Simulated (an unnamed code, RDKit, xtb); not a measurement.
# Isomers of C5H10AlN, a sample narrowed down, part 2 of 2

Which of a sample of isomers of C5H10AlN is the most stable in the gas at 298.15 K, and what are its properties? The sample is small against all isomers, and the most stable one of this formula need not be in it.

xtb, the unnamed code and PySCF; isolated molecules. Earlier steps stand in the parts before.

## 9. The final energy

Each finalist gets a single point at CCSD(T)/def2-SVP + MP2/def2-TZVPP - MP2/def2-SVP.

c861d, CCSD(T)/def2-SVP:

input.yaml

```yaml
crystal:
  periodic: [false, false, false]
  atoms:
    - {symbol: C, position_ang: [-1.927474, -1.146580, -0.171491]}
    - {symbol: C, position_ang: [-1.620754, -0.201481, 0.963178]}
    - {symbol: C, position_ang: [-0.418379, 0.364609, 1.120320]}
    - {symbol: C, position_ang: [0.709379, 0.134224, 0.149109]}
    - {symbol: C, position_ang: [0.189865, -0.505069, -1.145136]}
    - {symbol: Al, position_ang: [-0.361550, -3.319821, -1.195175]}
    - {symbol: N, position_ang: [-0.727392, -1.603455, -0.862185]}
    - {symbol: H, position_ang: [-1.429694, -4.396238, -0.742822]}
    - {symbol: H, position_ang: [1.002738, -3.638146, -1.931261]}
    - {symbol: H, position_ang: [-2.621762, -0.638152, -0.877933]}
    - {symbol: H, position_ang: [-2.485672, -2.018402, 0.211817]}
    - {symbol: H, position_ang: [-2.433643, 0.018051, 1.663403]}
    - {symbol: H, position_ang: [-0.235369, 1.028207, 1.972039]}
    - {symbol: H, position_ang: [1.478142, -0.515188, 0.609338]}
    - {symbol: H, position_ang: [1.215429, 1.089526, -0.077711]}
    - {symbol: H, position_ang: [-0.329453, 0.272019, -1.742042]}
    - {symbol: H, position_ang: [1.028901, -0.870517, -1.757869]}
basis:
  gaussian:
    orbitals: def2-SVP
total_charge: 0
correlation:
  method: ccsd_t
  frozen_orbitals: {H: 0, C: 1, "N": 1, Al: 5}
```

On the command line:

```
dft run input.yaml --threads 4 --pin off --max-ram 7830MiB --events-out events.jsonl --progress --plain --runs-dir runs
```

Log, shortened:

```text
Warning: RAYON_NUM_THREADS=4 ignored (pool sized by the plan → 4); use --threads N
Functional definition: HF
  name "HF"
[...]
1553 factors; integrals over basis functions are off by at most 1.3e-3 eV
[...]
mean field -13367.99401851 eV, -491.2647190284 hartree, gradient 1.3e-6 eV, S^2 0.000000; 0 other end points of the search recorded, 0 dependent functions left out
11 core orbitals not correlated: weight in the atoms' cores, before any rotation towards them, 1.000 or more for the frozen orbitals, at most 0.000 for the correlated occupied ones
reference -13367.99401851 eV, -491.2647190284 hartree; 19, 19 occupied and 122, 122 virtual orbitals, 1553 factors
second order -24.89063705 eV of doubles, -0.00000000 eV of singles
cycle   1  -25.95827735 eV  change    -1.1e0 eV  update   1.2e-1
[...]
cycle   9  -26.86521318 eV  change   -1.2e-5 eV  update   3.7e-5
perturbative correction -0.93655699 eV, -0.0344178345 hartree
Total energy: -13395.79578868 eV, -492.2864152375 hartree
```

Wall time 34 s (4 threads of Arm Neoverse V1, shared host); peak memory 1.4 GiB.

## 10. c861d at MP2/def2-TZVPP

Changes to input.yaml since step 9:

```diff
@@ -9,3 +9,3 @@
     - {symbol: Al, position_ang: [-0.361550, -3.319821, -1.195175]}
-    - {symbol: N, position_ang: [-0.727392, -1.603455, -0.862185]}
+    - {symbol: "N", position_ang: [-0.727392, -1.603455, -0.862185]}
     - {symbol: H, position_ang: [-1.429694, -4.396238, -0.742822]}
@@ -22,6 +22,5 @@
   gaussian:
-    orbitals: def2-SVP
-total_charge: 0
+    orbitals: def2-TZVPP
 correlation:
-  method: ccsd_t
+  method: mp2
   frozen_orbitals: {H: 0, C: 1, "N": 1, Al: 5}
```

On the command line:

```
dft run input.yaml --threads 4 --pin off --max-ram 7830MiB --events-out events.jsonl --progress --plain --runs-dir runs
```

Log:

```text
Warning: RAYON_NUM_THREADS=4 ignored (pool sized by the plan → 4); use --threads N
Functional definition: HF
  name "HF"
  exchange = exact_x
  correlation = 0
2176 factors; integrals over basis functions are off by at most 1.4e-3 eV
mean field evaluation 1: about -13371.4945 eV, gradient 4.5e1 eV
mean field evaluation 2: about -13371.8596 eV, gradient 4.5e1 eV
mean field evaluation 4: about -13377.5493 eV, gradient 6.5e0 eV
mean field evaluation 8: about -13377.6809 eV, gradient 3.4e-1 eV
mean field -13377.68138722 eV, -491.6207232621 hartree, gradient 3.0e-6 eV, S^2 0.000000; 0 other end points of the search recorded, 0 dependent functions left out
11 core orbitals not correlated: weight in the atoms' cores, before any rotation towards them, 1.000 or more for the frozen orbitals, at most 0.000 for the correlated occupied ones
reference -13377.68138722 eV, -491.6207232621 hartree; 19, 19 occupied and 338, 338 virtual orbitals, 2176 factors
second order -30.43010383 eV of doubles, -0.00000000 eV of singles
Total energy: -13408.11149104 eV, -492.7390089515 hartree
```

Wall time 11 s (4 threads of Arm Neoverse V1, shared host); peak memory 1.5 GiB.

## 11. c936a at CCSD(T)/def2-SVP

input.yaml

```yaml
basis:
  gaussian:
    orbitals: def2-SVP
crystal:
  periodic: [false, false, false]
  atoms:
    - {symbol: C, position_ang: [-1.739843, -0.267397, -0.662646]}
    - {symbol: C, position_ang: [-1.906678, -1.276756, 0.420114]}
    - {symbol: C, position_ang: [-1.658671, -1.050156, 1.724352]}
    - {symbol: C, position_ang: [-0.272900, -0.230515, -1.212868]}
    - {symbol: C, position_ang: [-0.159487, 0.424749, -2.571326]}
    - {symbol: Al, position_ang: [0.893221, -1.537027, 1.016571]}
    - {symbol: N, position_ang: [0.709878, -0.674128, -0.567295]}
    - {symbol: H, position_ang: [-1.959632, 0.750114, -0.294297]}
    - {symbol: H, position_ang: [-2.431797, -0.464469, -1.496573]}
    - {symbol: H, position_ang: [-2.149116, -2.299108, 0.104783]}
    - {symbol: H, position_ang: [-1.435450, -0.044354, 2.095248]}
    - {symbol: H, position_ang: [-1.763182, -1.842034, 2.472066]}
    - {symbol: H, position_ang: [1.427852, -0.703557, 2.255347]}
    - {symbol: H, position_ang: [0.976211, -3.119655, 0.977513]}
    - {symbol: H, position_ang: [-0.659799, 1.408321, -2.577487]}
    - {symbol: H, position_ang: [-0.661889, -0.192847, -3.336037]}
    - {symbol: H, position_ang: [0.897117, 0.545196, -2.841778]}
correlation:
  method: ccsd_t
  frozen_orbitals: {H: 0, C: 1, "N": 1, Al: 5}
```

On the command line:

```
dft run input.yaml --threads 4 --pin off --max-ram 7830MiB --events-out events.jsonl --progress --plain --runs-dir runs
```

Log, shortened:

```text
Warning: RAYON_NUM_THREADS=4 ignored (pool sized by the plan → 4); use --threads N
Functional definition: HF
  name "HF"
[...]
1552 factors; integrals over basis functions are off by at most 1.5e-3 eV
[...]
mean field -13367.72435979 eV, -491.2548092533 hartree, gradient 1.3e-6 eV, S^2 0.000000; 0 other end points of the search recorded, 0 dependent functions left out
11 core orbitals not correlated: weight in the atoms' cores, before any rotation towards them, 1.000 or more for the frozen orbitals, at most 0.000 for the correlated occupied ones
reference -13367.72435979 eV, -491.2548092533 hartree; 19, 19 occupied and 122, 122 virtual orbitals, 1552 factors
second order -24.83278224 eV of doubles, -0.00000000 eV of singles
cycle   1  -25.83600771 eV  change    -1.0e0 eV  update   1.2e-1
[...]
cycle  11  -26.78369654 eV  change   -1.2e-5 eV  update   2.0e-5
perturbative correction -0.98517621 eV, -0.0362045579 hartree
Total energy: -13395.49323254 eV, -492.2752965044 hartree
```

Run time: 37 s. Hardware: 4 threads of Arm Neoverse V1, shared host; peak memory 1.4 GiB.

## 12. Free energies and the winner

Energies in kcal/mol from c861d; G adds the thermal terms to the CCSD(T)/def2-SVP + MP2/def2-TZVPP - MP2/def2-SVP energy. The columns left of the relaxed level are at the tight-binding geometries.

| label | SMILES | spin | GFN2-xTB | HF/STO-3G | r2SCAN-D4/def2-SVP | B3LYP-D3(BJ)/def2-SVP | HF/def2-SVP | MP2/def2-SVP | CCSD(T)/def2-SVP + MP2/def2-TZVPP - MP2/def2-SVP | G | share at equilibrium | T1 |
| --- | --- | --- | --- | --- | --- | --- | --- | --- | --- | --- | --- | --- |
| c861d | [AlH2][N]1CC=CCC1 | singlet | 0.0 | 0.0 | 0.0 | 0.0 | 0.0 | 0.0 | 0.0 | 0.0 | 98.2 % | 0.013 |
| c936a | [CH2][CH][CH2][C]([CH3])[N][AlH2] ‡ | singlet | 12.2 | 35.4 | 8.0 | 5.5 | 6.2 | 7.6 | 5.2 | 2.4 | 1.8 % | 0.013 |
| c994a | C1C[N@]2C[C@@H]1[CH2][AlH]2 | singlet | 10.8 | -24.6 | 5.1 | 8.9 | 13.3 | 4.3 | 3.7 | 8.6 | < 0.1 % | 0.011 |

‡ marks the bonded skeleton alone, with all bonds drawn single: no Lewis structure was assigned that passes a check against the bond lengths.

Lowest found: c861d, `[AlH2][N]1CC=CCC1`, a singlet. Some bond lengths: C1–C2 1.508 Å, C2–C3 1.338 Å, C3–C4 1.506 Å, C4–C5 1.534 Å, C1–N7 1.458 Å, C5–N7 1.459 Å, Al6–N7 1.786 Å, Al6–H8 1.582 Å, Al6–H9 1.583 Å, C1–H10 1.113 Å, C1–H11 1.104 Å, C2–H12 1.095 Å, C3–H13 1.095 Å, C4–H14 1.107 Å, C4–H15 1.105 Å, C5–H16 1.109 Å. Some angles: C1–C2–C3 122.4°, C2–C1–N7 112.7°, C2–C3–C4 122.2°, C3–C4–C5 110.7°, C4–C5–N7 111.3°, C1–N7–C5 111.9°, C1–N7–Al6 123.9°, C5–N7–Al6 124.0°, C1–C2–H12 117.1°, C3–C2–H12 120.5°.

```xyz
17

C    -1.9275   -1.1466   -0.1715
C    -1.6208   -0.2015    0.9632
C    -0.4184    0.3646    1.1203
C     0.7094    0.1342    0.1491
C     0.1899   -0.5051   -1.1451
Al   -0.3615   -3.3198   -1.1952
N    -0.7274   -1.6035   -0.8622
H    -1.4297   -4.3962   -0.7428
H     1.0027   -3.6381   -1.9313
H    -2.6218   -0.6382   -0.8779
H    -2.4857   -2.0184    0.2118
H    -2.4336    0.0181    1.6634
H    -0.2354    1.0282    1.9720
H     1.4781   -0.5152    0.6093
H     1.2154    1.0895   -0.0777
H    -0.3295    0.2720   -1.7420
H     1.0289   -0.8705   -1.7579
```

## 13. Outcome

This closing draws on all 2 parts.

```
                                 quantity                                                                    value
                   lowest structure found                                               [AlH2][N]1CC=CCC1, singlet
                            next finalist   [CH2][CH][CH2][C]([CH3])[N][AlH2] ‡, singlet, 2.4 kcal/mol higher in G
share at equilibrium, among the finalists                                                                   98.2 %
                                   funnel  39 starts, 32 minima at GFN2-xTB, 8 screening runs, 3 relaxed, 3 ranked
```

**Reading.** The search ends on `[AlH2][N]1CC=CCC1`. The margin, 2.4 kcal/mol, is modest. GFN2-xTB, r2SCAN-D4/def2-SVP, B3LYP-D3(BJ)/def2-SVP, HF/def2-SVP and MP2/def2-SVP already put its bonding pattern lowest among the structures in one piece; HF/STO-3G favours the singlet C1C[N@]2C[C@@H]1[CH2][AlH]2. The search is not exhaustive (a finite list of starts, one conformer a finalist), so a lower isomer can't be ruled out. Only 14 drawn patterns were tried, so whole families of isomers are missing, and the result ranks this sample alone.

‡ marks the bonded skeleton alone, with all bonds drawn single: no Lewis structure was assigned that passes a check against the bond lengths.
